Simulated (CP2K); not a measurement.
# BSiH4ClO (SMILES [SiH3]OBCl): GFN2-xTB

Aim: the vertical electron affinity of BSiH4ClO at GFN2-xTB, from 2 runs. 

The results are computed with CP2K 2026.2.

3 further runs of the same task are left out: 1 that didn't finish, 2 set aside as unsound or not needed.

**1. The molecule**

BSiH4ClO: 8 atoms, total charge 0, spin state singlet. As SMILES, `[SiH3]OBCl`. The coordinates come from a GFN2-xTB relaxation. This is one conformer, not always the lowest.

Bond lengths: Si1–O2 1.632 Å, O2–B3 1.307 Å, B3–Cl4 1.726 Å, Si1–H5 1.460 Å, Si1–H6 1.460 Å, Si1–H7 1.462 Å, B3–H8 1.175 Å. Angles: Si1–O2–B3 152.9°, O2–B3–Cl4 120.7°, O2–Si1–H5 104.1°, O2–Si1–H6 102.0°, O2–Si1–H7 110.8°, O2–B3–H8 121.0°, Cl4–B3–H8 118.3°, H5–Si1–H6 114.5°, H5–Si1–H7 112.3°, H6–Si1–H7 112.3°.

**2. The energy at GFN2-xTB**

molecule.xyz reads:

```xyz
8

Si    -0.256640     1.242930    -0.241690
O     -0.354760    -0.320960     0.214670
B      0.137700    -1.522150     0.363640
Cl     1.743680    -1.885970    -0.153040
H     -0.877280     1.266930    -1.563230
H     -1.029000     1.911710     0.801160
H      1.135380     1.688070    -0.274110
H     -0.499090    -2.380560     0.852610
```

molecule.inp reads:

```
&GLOBAL
 PROJECT_NAME molecule
 RUN_TYPE ENERGY
 PRINT_LEVEL MEDIUM
&END
&FORCE_EVAL
 METHOD QUICKSTEP
 &DFT
  CHARGE 0
  MULTIPLICITY 1
  ! Quickstep
  &QS
   METHOD XTB
   EPS_DEFAULT 1.0E-10
   &XTB
    GFN_TYPE TBLITE
    &TBLITE
     METHOD GFN2
    &END
    CHECK_ATOMIC_CHARGES F
   &END
  &END
  &POISSON
   PERIODIC NONE
   POISSON_SOLVER ANALYTIC
  &END
  ! SCF settings
  &SCF
   SCF_GUESS ATOMIC
   EPS_SCF 1.0E-07
   MAX_SCF 150
   ADDED_MOS 8
   &DIAGONALIZATION
    ALGORITHM STANDARD
   &END
   &MIXING
    METHOD DIRECT_P_MIXING
    ALPHA 0.4
   &END
   &SMEAR ON
    METHOD FERMI_DIRAC
    ELECTRONIC_TEMPERATURE [K] 300
   &END
  &END
  ! extra output
  &PRINT
   &MOMENTS
    PERIODIC F
    REFERENCE COM
    MAX_MOMENT 1
   &END
   &MO ON
    ENERGIES T
    OCCUPATION_NUMBERS T
    NDIGITS 6
    &EACH
     QS_SCF 0
    &END
    ADD_LAST NUMERIC
   &END
   &HIRSHFELD OFF
   &END
  &END
 &END
 &SUBSYS
  &CELL
   ABC [angstrom] 14.8 16.3 14.4
   PERIODIC NONE
  &END
  &TOPOLOGY
   COORD_FILE_NAME molecule.xyz
   COORD_FILE_FORMAT XYZ
   &CENTER_COORDINATES
   &END
  &END
 &END
&END
```

Run with:

```
OMP_NUM_THREADS=1 cp2k.psmp -i molecule.inp -o molecule.out
```

What it wrote:

```text
CP2K| version string:                                       CP2K version 2026.2
[...]
 GLOBAL| Method name                                                        CP2K
[...]
 GLOBAL| Run type                                                         ENERGY
[...]
                             - Atoms:                                          8
[...]
                             - Spherical basis functions:                     30
[...]
 Number of electrons:                                                         24
[...]
  *** SCF run converged in    20 steps ***
[...]
  Fermi energy:                                                -0.27066987544596
[...]
 TB_DIPOLE| Moment [Debye]         -1.45919352       2.33502388      -0.07011357
 TB_DIPOLE| Derivative [a.u.]       0.00000000       0.00000000       0.00000000
[...]
 ENERGY| Total FORCE_EVAL ( QS ) energy [hartree]            -13.762778714207839
[...]
```

Wall time 0.89 s (1 thread of Intel Xeon 6975P-C (Granite Rapids), shared host); peak memory 0.19 GiB.

**3. The doublet anion, same level**

molecule.xyz is that of step 2.

gas.inp reads:

```
&GLOBAL
  PROJECT_NAME gas
  RUN_TYPE ENERGY
  PRINT_LEVEL MEDIUM
&END GLOBAL
&FORCE_EVAL
  METHOD Quickstep
  &DFT
    CHARGE -1
    MULTIPLICITY 2
    UNRESTRICTED_KOHN_SHAM T
    &QS
      METHOD XTB
      EPS_DEFAULT 1.0E-10
      &XTB
        GFN_TYPE TBLITE
        &TBLITE
          METHOD GFN2
        &END TBLITE
        CHECK_ATOMIC_CHARGES F
      &END XTB
    &END QS
    &POISSON
      PERIODIC NONE
      POISSON_SOLVER ANALYTIC
    &END POISSON
    &SCF
      SCF_GUESS ATOMIC
      EPS_SCF 1.0E-07
      MAX_SCF 150
      ADDED_MOS 2
      &DIAGONALIZATION
        ALGORITHM STANDARD
      &END DIAGONALIZATION
      &MIXING
        METHOD DIRECT_P_MIXING
        ALPHA 0.4
      &END MIXING
      &SMEAR ON
        METHOD FERMI_DIRAC
        ELECTRONIC_TEMPERATURE [K] 300
      &END SMEAR
    &END SCF
    &PRINT
      &MOMENTS
        PERIODIC F
        REFERENCE COM
        MAX_MOMENT 1
      &END MOMENTS
      &MO ON
        ENERGIES T
        OCCUPATION_NUMBERS T
        NDIGITS 6
        &EACH
          QS_SCF 0
        &END EACH
        ADD_LAST NUMERIC
      &END MO
      &HIRSHFELD OFF
      &END HIRSHFELD
    &END PRINT
  &END DFT
  &SUBSYS
    &CELL
      ABC [angstrom] 14.8 16.3 14.4
      PERIODIC NONE
    &END CELL
    &TOPOLOGY
      COORD_FILE_NAME molecule.xyz
      COORD_FILE_FORMAT XYZ
      &CENTER_COORDINATES
      &END CENTER_COORDINATES
    &END TOPOLOGY
  &END SUBSYS
&END FORCE_EVAL
```

Run with:

```
OMP_NUM_THREADS=1 cp2k.psmp -i gas.inp -o gas.out
```

What it wrote:

```text
CP2K| version string:                                       CP2K version 2026.2
[...]
 GLOBAL| Method name                                                        CP2K
[...]
 GLOBAL| Run type                                                         ENERGY
[...]
                             - Atoms:                                          8
[...]
                             - Spherical basis functions:                     30
[...]
 Number of electrons:                                                         13
[...]
  *** SCF run converged in    31 steps ***
[...]
  Fermi energy:                                                 0.00381348510831
[...]
 TB_DIPOLE| Moment [Debye]          0.17786089       1.11148306      -0.38262437
 TB_DIPOLE| Derivative [a.u.]       0.00000000       0.00000000       0.00000000
[...]
 ENERGY| Total FORCE_EVAL ( QS ) energy [hartree]            -13.881975753364573
[...]
```

Run time: 0.92 s. Hardware: 1 thread of Intel Xeon 6975P-C (Granite Rapids), shared host; peak memory 0.19 GiB.

**4. Outcome**

Level: GFN2-xTB.

| quantity | value |
| --- | --- |
| singlet BSiH4ClO: total energy | -13.76278 Eh |
| singlet BSiH4ClO: dipole moment (from atomic charges alone) | 2.75 D |
| singlet BSiH4ClO: HOMO energy | -11.42 eV |
| singlet BSiH4ClO: LUMO energy | -6.47 eV |
| singlet BSiH4ClO: HOMO–LUMO gap | 4.95 eV |
| doublet anion: total energy | -13.88198 Eh |
| doublet anion: HOMO energy (highest over α and β) | -0.11 eV |
| doublet anion: LUMO energy (lowest over α and β) | 0.34 eV |
| vertical electron affinity (to the doublet anion) | 3.244 eV |

What this shows: At fixed nuclei the extra electron is bound by 3.24 eV (313 kJ/mol). A minimal valence basis can't be trusted even for the sign of an electron affinity. No empirical shift is applied, and without it xTB methods put this difference several eV too high. The dipole (singlet BSiH4ClO) comes from point charges on the atoms alone, without atomic dipoles, so it is partial.
